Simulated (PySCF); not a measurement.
# VF4: changing the method, part 3 of 4

PySCF 2.14.0; each run moves one setting of the base script, with the edits that it forces. The steps go on from the part before.

## Step 4: CASCI (ROHF)

Variant 2 changes step after the SCF: mp2 → casci; SCF type: UHF → ROHF; active space: none → 5 electrons in 4 orbitals.

input.py

```python
from pyscf import gto, scf, mcscf

mol = gto.M(
    atom='V 0 0 0; F 1.3686 0.104 1.0412; F -1.3684 -0.1041 1.0414; F 0.1041 1.3686 -1.0412; F -0.1042 -1.3684 -1.0414',
    basis='cc-pvdz',
    charge=0,
    spin=1,
    verbose=4,
)
mf = scf.ROHF(mol)
mf.level_shift = 0.3
mf.kernel()
mc = mcscf.CASCI(mf, 4, 5)
mc.kernel()
mc.analyze()
mf.dip_moment()
print('orbital energies (hartree):', mf.mo_energy[..., max(0, mol.nelec[1]-3):mol.nelec[0]+3].round(4))
```

On the command line:

```sh
OMP_NUM_THREADS=1 python input.py
```

What it wrote:

```text
[lines on the frontier levels of each cycle are left out]
[... 23 set-up lines left out, the same as in an earlier log ...]
******** <class 'pyscf.scf.rohf.ROHF'> ********
method = ROHF
[... 12 set-up lines left out, the same as in an earlier log ...]
num. doubly occ = 29  num. singly occ = 1
[... 1 set-up line left out, the same as in an earlier log ...]
init E= -1339.91103786133
cycle= 1 E= -1339.72394047921  delta_E= 0.187  |g|= 1.64  |ddm|= 2.43
cycle= 2 E= -1338.89238457546  delta_E= 0.832  |g|= 3.51  |ddm|= 7.33

cycle= 3 E= -1340.24497674105  delta_E= -1.35  |g|= 0.744  |ddm|= 9.16
cycle= 4 E= -1340.60711508014  delta_E= -0.362  |g|= 0.911  |ddm|= 9.42
cycle= 5 E= -1340.73217374649  delta_E= -0.125  |g|= 0.523  |ddm|= 0.621
cycle= 6 E= -1340.79869163615  delta_E= -0.0665  |g|= 0.215  |ddm|= 0.694
cycle= 7 E= -1340.81351735042  delta_E= -0.0148  |g|= 0.06  |ddm|= 0.384
cycle= 8 E= -1340.8148887798  delta_E= -0.00137  |g|= 0.0167  |ddm|= 0.076
cycle= 9 E= -1340.81503335562  delta_E= -0.000145  |g|= 0.00387  |ddm|= 0.0205
cycle= 10 E= -1340.81504802882  delta_E= -1.47e-05  |g|= 0.00162  |ddm|= 0.013
[... 6 lines of further cycles left out ...]
cycle= 17 E= -1340.81511551588  delta_E= -1.37e-05  |g|= 0.00164  |ddm|= 0.0256
cycle= 18 E= -1340.81511991325  delta_E= -4.4e-06  |g|= 0.000741  |ddm|= 0.00984
cycle= 19 E= -1340.81512228873  delta_E= -2.38e-06  |g|= 0.00062  |ddm|= 0.00949
cycle= 20 E= -1340.81512339651  delta_E= -1.11e-06  |g|= 0.000531  |ddm|= 0.0077
cycle= 21 E= -1340.81512375387  delta_E= -3.57e-07  |g|= 0.000279  |ddm|= 0.00382
cycle= 22 E= -1340.81512384724  delta_E= -9.34e-08  |g|= 0.000141  |ddm|= 0.0019
cycle= 23 E= -1340.81512387131  delta_E= -2.41e-08  |g|= 7.19e-05  |ddm|= 0.000976
cycle= 24 E= -1340.81512387745  delta_E= -6.14e-09  |g|= 3.72e-05  |ddm|= 0.000494
cycle= 25 E= -1340.81512387904  delta_E= -1.59e-09  |g|= 2.07e-05  |ddm|= 0.000276
cycle= 26 E= -1340.81512387942  delta_E= -3.82e-10  |g|= 1.03e-05  |ddm|= 0.000134
Extra cycle  E= -1340.81512387947  delta_E= -5.55e-11  |g|= 1.42e-06  |ddm|= 2.04e-05
converged SCF energy = -1340.81512387947

******** <class 'pyscf.mcscf.casci.CASCI'> ********
CAS (3e+2e, 4o), ncore = 27, nvir = 68
natorb = False
canonicalization = True
sorting_mo_energy = False
******** <class 'pyscf.fci.direct_spin1.FCISolver'> ********
max. cycles = 200
conv_tol = 1e-08
davidson only = False
linear dependence = 1e-12
level shift = 0.001
max iter space = 12
nroots = 1
pspace_size = 400
spin = None
Density matrix diagonal elements [1.99981793e+00 1.99934685e+00 1.00003151e+00 8.03709482e-04]
CASCI converged
CASCI E = -1340.81562150374  E(CI) = -6.55702937328238  S^2 = 0.7500000
Natural occ [1.99981793e+00 1.99934685e+00 1.00003502e+00 8.00199556e-04]
Natural orbital (expansion on meta-Lowdin AOs) in CAS space
               #1        #2        #3        #4
0 V 1s           0.00000   0.00000   0.00002   0.00000
0 V 2s          -0.00000  -0.00000  -0.00064  -0.00000
0 V 3s          -0.00000  -0.00000  -0.01445  -0.00003
0 V 4s          -0.00000  -0.00000  -0.03234  -0.00008
0 V 5s          -0.00000  -0.00000  -0.01079  -0.00002
0 V 6s          -0.00000  -0.00000  -0.00757  -0.00001
0 V 2px         -0.00002  -0.00000   0.00000  -0.00000
0 V 2py         -0.00002   0.00000   0.00000  -0.00000
0 V 2pz          0.00000   0.00000  -0.00000  -0.00000
0 V 3px         -0.00012  -0.00000   0.00000  -0.00000
0 V 3py         -0.00012  -0.00000   0.00000  -0.00000
0 V 3pz          0.00000  -0.00000  -0.00000  -0.00000
0 V 4px          0.01440   0.00000  -0.00000   0.00000
0 V 4py          0.01440  -0.00000  -0.00000   0.00000
0 V 4pz         -0.00001  -0.00003   0.00000   0.00000
0 V 5px          0.00060  -0.00000  -0.00000  -0.00000
0 V 5py          0.00060  -0.00000  -0.00000  -0.00000
0 V 5pz         -0.00000  -0.00000   0.00000  -0.00000
0 V 6px         -0.00083   0.00000   0.00000   0.00000
0 V 6py         -0.00083   0.00000   0.00000   0.00000
0 V 6pz          0.00000   0.00000   0.00000   0.00000
0 V 3dxy         0.00001   0.00000   0.80374  -0.45545
0 V 3dyz        -0.01673   0.00000  -0.00010  -0.00010
0 V 3dz^2        0.00004   0.00000   0.46199   0.79246
0 V 3dxz         0.01672   0.00000   0.00010   0.00010
0 V 3dx2-y2     -0.00001  -0.00003   0.00006  -0.00003
0 V 4dxy         0.00000  -0.00000  -0.18628   0.05463
0 V 4dyz        -0.00053   0.00000   0.00002   0.00001
0 V 4dz^2        0.00001  -0.00000  -0.10729  -0.09544
0 V 4dxz         0.00053  -0.00000  -0.00002  -0.00001
0 V 4dx2-y2     -0.00000  -0.00001  -0.00001   0.00000
0 V 5dxy         0.00000   0.00000  -0.00853   0.05222
0 V 5dyz         0.00275  -0.00000   0.00000   0.00001
0 V 5dz^2        0.00000  -0.00000  -0.00470  -0.09049
0 V 5dxz        -0.00275  -0.00000  -0.00000  -0.00001
0 V 5dx2-y2      0.00000   0.00000  -0.00000   0.00000
0 V 4f-3         0.01099  -0.01527  -0.00000   0.00000
0 V 4f-2        -0.00001  -0.00002  -0.00000   0.00000
0 V 4f-1         0.02328  -0.01972  -0.00000  -0.00000
0 V 4f+0         0.00000  -0.00000   0.00000   0.00000
0 V 4f+1         0.02328   0.01972  -0.00000  -0.00000
0 V 4f+2         0.00001  -0.00000   0.00502   0.00001
0 V 4f+3        -0.01099  -0.01527   0.00000  -0.00000
1 F 1s          -0.00001  -0.00000   0.00001   0.00000
1 F 2s          -0.00178   0.00000  -0.00729  -0.00001
1 F 3s          -0.00276   0.00000  -0.00654  -0.00001
1 F 2px         -0.30896  -0.24980   0.06332   0.09233
1 F 2py          0.15711  -0.25006  -0.12479   0.09198
1 F 2pz          0.35933   0.35332  -0.04297  -0.13049
1 F 3px         -0.00493  -0.00530   0.01800   0.01832
1 F 3py          0.00242  -0.00530  -0.03472   0.01822
1 F 3pz          0.00946   0.00748  -0.01173  -0.02588
1 F 3dxy        -0.00172   0.00380   0.00105   0.00260
1 F 3dyz        -0.00166   0.00199   0.00231   0.00188
1 F 3dz^2       -0.00692  -0.00657   0.00062  -0.00450
1 F 3dxz        -0.00145  -0.00199   0.00022  -0.00187
1 F 3dx2-y2      0.00439   0.00281  -0.00148   0.00264
2 F 1s           0.00001  -0.00000   0.00001   0.00000
2 F 2s           0.00178   0.00000  -0.00730  -0.00001
2 F 3s           0.00276   0.00000  -0.00655  -0.00001
2 F 2px         -0.30892  -0.24973  -0.06333  -0.09235
2 F 2py          0.15745  -0.24939   0.12480  -0.09195
2 F 2pz         -0.35908  -0.35307  -0.04294  -0.13049
2 F 3px         -0.00493  -0.00529  -0.01800  -0.01832
2 F 3py          0.00243  -0.00528   0.03472  -0.01821
2 F 3pz         -0.00946  -0.00748  -0.01172  -0.02588
2 F 3dxy         0.00172  -0.00379   0.00105   0.00260
2 F 3dyz        -0.00166   0.00198  -0.00231  -0.00188
2 F 3dz^2        0.00692   0.00656   0.00062  -0.00450
2 F 3dxz        -0.00144  -0.00198  -0.00022   0.00187
2 F 3dx2-y2     -0.00439  -0.00280  -0.00148   0.00264
3 F 1s          -0.00001   0.00000   0.00001   0.00000
3 F 2s          -0.00178  -0.00000  -0.00729  -0.00001
3 F 3s          -0.00276  -0.00000  -0.00654  -0.00001
3 F 2px          0.15746   0.25009  -0.12478   0.09198
3 F 2py         -0.30895   0.24978   0.06333   0.09232
3 F 2pz         -0.35927   0.35334   0.04297   0.13049
3 F 3px          0.00243   0.00530  -0.03472   0.01822
3 F 3py         -0.00493   0.00529   0.01800   0.01832
3 F 3pz         -0.00946   0.00749   0.01173   0.02588
3 F 3dxy        -0.00172  -0.00380   0.00105   0.00260
3 F 3dyz         0.00145  -0.00199  -0.00022   0.00187
3 F 3dz^2       -0.00692   0.00657   0.00062  -0.00450
3 F 3dxz         0.00166   0.00199  -0.00231  -0.00188
3 F 3dx2-y2     -0.00439   0.00281   0.00148  -0.00264
4 F 1s           0.00001   0.00000   0.00001   0.00000
4 F 2s           0.00178  -0.00000  -0.00730  -0.00001
4 F 3s           0.00276  -0.00000  -0.00654  -0.00001
4 F 2px          0.15711   0.24943   0.12479  -0.09195
4 F 2py         -0.30894   0.24972  -0.06334  -0.09234
4 F 2pz          0.35916  -0.35309   0.04294   0.13049
4 F 3px          0.00242   0.00528   0.03472  -0.01822
4 F 3py         -0.00493   0.00529  -0.01800  -0.01832
4 F 3pz          0.00946  -0.00748   0.01172   0.02588
4 F 3dxy         0.00172   0.00379   0.00105   0.00260
4 F 3dyz         0.00144  -0.00198   0.00022  -0.00187
4 F 3dz^2        0.00692  -0.00656   0.00062  -0.00450
4 F 3dxz         0.00166   0.00198   0.00231   0.00188
4 F 3dx2-y2      0.00439  -0.00280   0.00148  -0.00264
<mo_coeff-mcscf|mo_coeff-hf>  1      1        1.00000000
<mo_coeff-mcscf|mo_coeff-hf>  2      2        0.99995717
<mo_coeff-mcscf|mo_coeff-hf>  3      3        0.99994932
<mo_coeff-mcscf|mo_coeff-hf>  4      4        0.99990579
<mo_coeff-mcscf|mo_coeff-hf>  5      5        0.99991287
<mo_coeff-mcscf|mo_coeff-hf>  6      6        1.00000000
<mo_coeff-mcscf|mo_coeff-hf>  7      7        0.99999989
<mo_coeff-mcscf|mo_coeff-hf>  8      8        0.99999989
<mo_coeff-mcscf|mo_coeff-hf>  9      9        1.00000000
<mo_coeff-mcscf|mo_coeff-hf>  10     10       1.00000000
<mo_coeff-mcscf|mo_coeff-hf>  11     11       0.99999975
<mo_coeff-mcscf|mo_coeff-hf>  12     12       0.99999975
<mo_coeff-mcscf|mo_coeff-hf>  13     13       1.00000000
<mo_coeff-mcscf|mo_coeff-hf>  14     14       1.00000000
<mo_coeff-mcscf|mo_coeff-hf>  15     15       1.00000000
<mo_coeff-mcscf|mo_coeff-hf>  16     16       0.80355178
<mo_coeff-mcscf|mo_coeff-hf>  16     17       0.59523485
<mo_coeff-mcscf|mo_coeff-hf>  17     16      -0.59523485
<mo_coeff-mcscf|mo_coeff-hf>  17     17       0.80355178
<mo_coeff-mcscf|mo_coeff-hf>  18     18       0.99999999
<mo_coeff-mcscf|mo_coeff-hf>  19     19       0.98776340
<mo_coeff-mcscf|mo_coeff-hf>  20     20       0.98776364
<mo_coeff-mcscf|mo_coeff-hf>  21     21       0.99998817
<mo_coeff-mcscf|mo_coeff-hf>  22     22       0.99998814
<mo_coeff-mcscf|mo_coeff-hf>  23     23       0.99999975
<mo_coeff-mcscf|mo_coeff-hf>  24     24       0.99992078
<mo_coeff-mcscf|mo_coeff-hf>  25     25       0.99992065
<mo_coeff-mcscf|mo_coeff-hf>  26     26       0.99999999
[... 53 lines left out ...]
<mo_coeff-mcscf|mo_coeff-hf>  80     80       0.99999999
<mo_coeff-mcscf|mo_coeff-hf>  81     81       0.99705078
<mo_coeff-mcscf|mo_coeff-hf>  82     82       0.99705078
<mo_coeff-mcscf|mo_coeff-hf>  83     83       0.99999931
<mo_coeff-mcscf|mo_coeff-hf>  84     84       0.99999930
<mo_coeff-mcscf|mo_coeff-hf>  85     85       0.99986792
<mo_coeff-mcscf|mo_coeff-hf>  86     86       0.99986792
<mo_coeff-mcscf|mo_coeff-hf>  87     87       1.00000000
<mo_coeff-mcscf|mo_coeff-hf>  88     88       1.00000000
<mo_coeff-mcscf|mo_coeff-hf>  89     90       0.99999698
<mo_coeff-mcscf|mo_coeff-hf>  90     89       0.99999698
<mo_coeff-mcscf|mo_coeff-hf>  91     91       1.00000000
<mo_coeff-mcscf|mo_coeff-hf>  92     92       1.00000000
<mo_coeff-mcscf|mo_coeff-hf>  93     93       1.00000000
<mo_coeff-mcscf|mo_coeff-hf>  94     94       0.99978608
<mo_coeff-mcscf|mo_coeff-hf>  95     95       0.99978608
<mo_coeff-mcscf|mo_coeff-hf>  96     96       0.99999218
<mo_coeff-mcscf|mo_coeff-hf>  97     97       0.99999218
<mo_coeff-mcscf|mo_coeff-hf>  98     98       1.00000000
<mo_coeff-mcscf|mo_coeff-hf>  99     99       1.00000000
** Largest CI components **
  [alpha occ-orbitals] [beta occ-orbitals]            CI coefficient
  [0 1 2]              [0 1]                           0.999789349208
 ** Mulliken pop on meta-lowdin orthogonal AOs  **
 ** Mulliken pop  **
pop of  0 V 1s            2.00000
pop of  0 V 2s            1.99999
pop of  0 V 3s            1.99894
pop of  0 V 4s            0.22616
pop of  0 V 5s            0.01158
pop of  0 V 6s            0.00420
pop of  0 V 2px           2.00000
pop of  0 V 2py           2.00000
pop of  0 V 2pz           2.00000
pop of  0 V 3px           1.99758
pop of  0 V 3py           1.99758
pop of  0 V 3pz           1.99738
pop of  0 V 4px           0.01791
pop of  0 V 4py           0.01791
pop of  0 V 4pz           0.01633
pop of  0 V 5px           0.00240
pop of  0 V 5py           0.00240
pop of  0 V 5pz           0.00275
pop of  0 V 6px           0.00100
pop of  0 V 6py           0.00100
pop of  0 V 6pz           0.00097
pop of  0 V 3dxy          0.86121
pop of  0 V 3dyz          0.40167
pop of  0 V 3dz^2         0.47531
pop of  0 V 3dxz          0.40168
pop of  0 V 3dx2-y2       0.36067
pop of  0 V 4dxy          0.03687
pop of  0 V 4dyz          0.00630
pop of  0 V 4dz^2         0.01378
pop of  0 V 4dxz          0.00630
pop of  0 V 4dx2-y2       0.00590
pop of  0 V 5dxy          0.00016
pop of  0 V 5dyz          0.00207
pop of  0 V 5dz^2         0.00009
pop of  0 V 5dxz          0.00207
pop of  0 V 5dx2-y2       0.00175
pop of  0 V 4f-3          0.00178
pop of  0 V 4f-2          0.00267
pop of  0 V 4f-1          0.00247
pop of  0 V 4f+0          0.00180
pop of  0 V 4f+1          0.00247
pop of  0 V 4f+2          0.00146
pop of  0 V 4f+3          0.00178
pop of  1 F 1s            2.00000
pop of  1 F 2s            1.91820
pop of  1 F 3s            0.00162
pop of  1 F 2px           1.82897
pop of  1 F 2py           1.91684
pop of  1 F 2pz           1.85368
pop of  1 F 3px           0.00233
pop of  1 F 3py           0.00252
pop of  1 F 3pz           0.00184
pop of  1 F 3dxy          0.00042
pop of  1 F 3dyz          0.00024
pop of  1 F 3dz^2         0.00048
pop of  1 F 3dxz          0.00082
pop of  1 F 3dx2-y2       0.00049
pop of  2 F 1s            2.00000
pop of  2 F 2s            1.91820
pop of  2 F 3s            0.00162
pop of  2 F 2px           1.82899
pop of  2 F 2py           1.91684
pop of  2 F 2pz           1.85365
pop of  2 F 3px           0.00233
pop of  2 F 3py           0.00252
pop of  2 F 3pz           0.00184
pop of  2 F 3dxy          0.00042
pop of  2 F 3dyz          0.00024
pop of  2 F 3dz^2         0.00048
pop of  2 F 3dxz          0.00082
pop of  2 F 3dx2-y2       0.00049
pop of  3 F 1s            2.00000
pop of  3 F 2s            1.91820
pop of  3 F 3s            0.00162
pop of  3 F 2px           1.91684
pop of  3 F 2py           1.82898
pop of  3 F 2pz           1.85368
pop of  3 F 3px           0.00252
pop of  3 F 3py           0.00233
pop of  3 F 3pz           0.00184
pop of  3 F 3dxy          0.00042
pop of  3 F 3dyz          0.00082
pop of  3 F 3dz^2         0.00048
pop of  3 F 3dxz          0.00024
pop of  3 F 3dx2-y2       0.00049
pop of  4 F 1s            2.00000
pop of  4 F 2s            1.91820
pop of  4 F 3s            0.00162
pop of  4 F 2px           1.91684
pop of  4 F 2py           1.82899
pop of  4 F 2pz           1.85365
pop of  4 F 3px           0.00252
pop of  4 F 3py           0.00233
pop of  4 F 3pz           0.00184
pop of  4 F 3dxy          0.00042
pop of  4 F 3dyz          0.00082
pop of  4 F 3dz^2         0.00048
pop of  4 F 3dxz          0.00024
pop of  4 F 3dx2-y2       0.00049
 ** Mulliken atomic charges  **
charge of    0V =      2.11372
charge of    1F =     -0.52844
charge of    2F =     -0.52842
charge of    3F =     -0.52844
charge of    4F =     -0.52842
Mulliken spin population analysis on meta-Lowdin AOs:
 ** Mulliken pop on meta-lowdin orthogonal AOs  **
 ** Mulliken pop  **
pop of  0 V 1s            0.00000
pop of  0 V 2s            0.00000
pop of  0 V 3s            0.00021
pop of  0 V 4s            0.00105
pop of  0 V 5s            0.00012
pop of  0 V 6s            0.00006
pop of  0 V 2px           0.00000
pop of  0 V 2py           0.00000
pop of  0 V 2pz           0.00000
pop of  0 V 3px           0.00000
pop of  0 V 3py           0.00000
pop of  0 V 3pz           0.00000
pop of  0 V 4px           0.00000
pop of  0 V 4py           0.00000
pop of  0 V 4pz           0.00000
pop of  0 V 5px           0.00000
pop of  0 V 5py           0.00000
pop of  0 V 5pz           0.00000
pop of  0 V 6px           0.00000
pop of  0 V 6py           0.00000
pop of  0 V 6pz           0.00000
pop of  0 V 3dxy          0.64604
pop of  0 V 3dyz          0.00000
pop of  0 V 3dz^2         0.21339
pop of  0 V 3dxz          0.00000
pop of  0 V 3dx2-y2       0.00000
pop of  0 V 4dxy          0.03470
pop of  0 V 4dyz          0.00000
pop of  0 V 4dz^2         0.01151
pop of  0 V 4dxz          0.00000
pop of  0 V 4dx2-y2       0.00000
pop of  0 V 5dxy          0.00007
pop of  0 V 5dyz          0.00000
pop of  0 V 5dz^2         0.00002
pop of  0 V 5dxz          0.00000
pop of  0 V 5dx2-y2       0.00000
pop of  0 V 4f-3         -0.00000
pop of  0 V 4f-2          0.00000
pop of  0 V 4f-1         -0.00000
pop of  0 V 4f+0          0.00000
pop of  0 V 4f+1          0.00000
pop of  0 V 4f+2          0.00003
pop of  0 V 4f+3          0.00000
pop of  1 F 1s            0.00000
pop of  1 F 2s            0.00005
pop of  1 F 3s            0.00004
pop of  1 F 2px           0.00401
pop of  1 F 2py           0.01557
pop of  1 F 2pz           0.00185
pop of  1 F 3px           0.00032
pop of  1 F 3py           0.00121
pop of  1 F 3pz           0.00014
pop of  1 F 3dxy          0.00000
pop of  1 F 3dyz          0.00001
pop of  1 F 3dz^2         0.00000
pop of  1 F 3dxz          0.00000
pop of  1 F 3dx2-y2       0.00000
pop of  2 F 1s            0.00000
pop of  2 F 2s            0.00005
pop of  2 F 3s            0.00004
pop of  2 F 2px           0.00401
pop of  2 F 2py           0.01558
pop of  2 F 2pz           0.00184
pop of  2 F 3px           0.00032
pop of  2 F 3py           0.00121
pop of  2 F 3pz           0.00014
pop of  2 F 3dxy          0.00000
pop of  2 F 3dyz          0.00001
pop of  2 F 3dz^2         0.00000
pop of  2 F 3dxz          0.00000
pop of  2 F 3dx2-y2       0.00000
pop of  3 F 1s            0.00000
pop of  3 F 2s            0.00005
pop of  3 F 3s            0.00004
pop of  3 F 2px           0.01557
pop of  3 F 2py           0.00401
pop of  3 F 2pz           0.00185
pop of  3 F 3px           0.00121
pop of  3 F 3py           0.00032
pop of  3 F 3pz           0.00014
pop of  3 F 3dxy          0.00000
pop of  3 F 3dyz          0.00000
pop of  3 F 3dz^2         0.00000
pop of  3 F 3dxz          0.00001
pop of  3 F 3dx2-y2       0.00000
pop of  4 F 1s            0.00000
pop of  4 F 2s            0.00005
pop of  4 F 3s            0.00004
pop of  4 F 2px           0.01557
pop of  4 F 2py           0.00401
pop of  4 F 2pz           0.00184
pop of  4 F 3px           0.00121
pop of  4 F 3py           0.00032
pop of  4 F 3pz           0.00014
pop of  4 F 3dxy          0.00000
pop of  4 F 3dyz          0.00000
pop of  4 F 3dz^2         0.00000
pop of  4 F 3dxz          0.00001
pop of  4 F 3dx2-y2       0.00000
 ** Mulliken atomic charges  **
charge of    0V =     22.09280
charge of    1F =      8.97680
charge of    2F =      8.97680
charge of    3F =      8.97680
charge of    4F =      8.97680
spop of 0 V 1s          0.00000
spop of 0 V 2s          0.00000
spop of 0 V 3s          0.00021
spop of 0 V 4s          0.00105
spop of 0 V 5s          0.00012
spop of 0 V 6s          0.00006
spop of 0 V 2px         0.00000
spop of 0 V 2py         0.00000
spop of 0 V 2pz         0.00000
spop of 0 V 3px         0.00000
spop of 0 V 3py         0.00000
spop of 0 V 3pz         0.00000
spop of 0 V 4px         0.00000
spop of 0 V 4py         0.00000
spop of 0 V 4pz         0.00000
spop of 0 V 5px         0.00000
spop of 0 V 5py         0.00000
spop of 0 V 5pz         0.00000
spop of 0 V 6px         0.00000
spop of 0 V 6py         0.00000
spop of 0 V 6pz         0.00000
spop of 0 V 3dxy        0.64604
spop of 0 V 3dyz        0.00000
spop of 0 V 3dz^2       0.21339
spop of 0 V 3dxz        0.00000
spop of 0 V 3dx2-y2     0.00000
spop of 0 V 4dxy        0.03470
spop of 0 V 4dyz        0.00000
spop of 0 V 4dz^2       0.01151
spop of 0 V 4dxz        0.00000
spop of 0 V 4dx2-y2     0.00000
spop of 0 V 5dxy        0.00007
spop of 0 V 5dyz        0.00000
spop of 0 V 5dz^2       0.00002
spop of 0 V 5dxz        0.00000
spop of 0 V 5dx2-y2     0.00000
spop of 0 V 4f-3       -0.00000
spop of 0 V 4f-2        0.00000
spop of 0 V 4f-1       -0.00000
spop of 0 V 4f+0        0.00000
spop of 0 V 4f+1        0.00000
spop of 0 V 4f+2        0.00003
spop of 0 V 4f+3        0.00000
spop of 1 F 1s          0.00000
spop of 1 F 2s          0.00005
spop of 1 F 3s          0.00004
spop of 1 F 2px         0.00401
spop of 1 F 2py         0.01557
spop of 1 F 2pz         0.00185
spop of 1 F 3px         0.00032
spop of 1 F 3py         0.00121
spop of 1 F 3pz         0.00014
spop of 1 F 3dxy        0.00000
spop of 1 F 3dyz        0.00001
spop of 1 F 3dz^2       0.00000
spop of 1 F 3dxz        0.00000
spop of 1 F 3dx2-y2     0.00000
spop of 2 F 1s          0.00000
spop of 2 F 2s          0.00005
spop of 2 F 3s          0.00004
spop of 2 F 2px         0.00401
spop of 2 F 2py         0.01558
spop of 2 F 2pz         0.00184
spop of 2 F 3px         0.00032
spop of 2 F 3py         0.00121
spop of 2 F 3pz         0.00014
spop of 2 F 3dxy        0.00000
spop of 2 F 3dyz        0.00001
spop of 2 F 3dz^2       0.00000
spop of 2 F 3dxz        0.00000
spop of 2 F 3dx2-y2     0.00000
spop of 3 F 1s          0.00000
spop of 3 F 2s          0.00005
spop of 3 F 3s          0.00004
spop of 3 F 2px         0.01557
spop of 3 F 2py         0.00401
spop of 3 F 2pz         0.00185
spop of 3 F 3px         0.00121
spop of 3 F 3py         0.00032
spop of 3 F 3pz         0.00014
spop of 3 F 3dxy        0.00000
spop of 3 F 3dyz        0.00000
spop of 3 F 3dz^2       0.00000
spop of 3 F 3dxz        0.00001
spop of 3 F 3dx2-y2     0.00000
spop of 4 F 1s          0.00000
spop of 4 F 2s          0.00005
spop of 4 F 3s          0.00004
spop of 4 F 2px         0.01557
spop of 4 F 2py         0.00401
spop of 4 F 2pz         0.00184
spop of 4 F 3px         0.00121
spop of 4 F 3py         0.00032
spop of 4 F 3pz         0.00014
spop of 4 F 3dxy        0.00000
spop of 4 F 3dyz        0.00000
spop of 4 F 3dz^2       0.00000
spop of 4 F 3dxz        0.00001
spop of 4 F 3dx2-y2     0.00000
Mulliken atomic spins:
spin of  0V =      0.90720
spin of  1F =      0.02320
spin of  2F =      0.02320
spin of  3F =      0.02320
spin of  4F =      0.02320
Dipole moment(X, Y, Z, Debye): -0.00034, -0.00034,  0.00003
orbital energies (hartree): [-0.6714 -0.6714 -0.6634 -0.3183 -0.0214  0.0193  0.0264]
```

It took 11 s on 1 thread of Arm Neoverse N1, shared host.

Result: E(SCF) = -1340.815124 Eh (+0.0813 eV from the base), E(CAS) − E(SCF) = -0.00050 Eh, μ = 0.00 D (of the SCF density).

Natural occupations of the active orbitals: 2.00, 2.00, 1.00, 0.00. All lie within 0.1 of a whole number.

(Continued in part 4 of 4.)
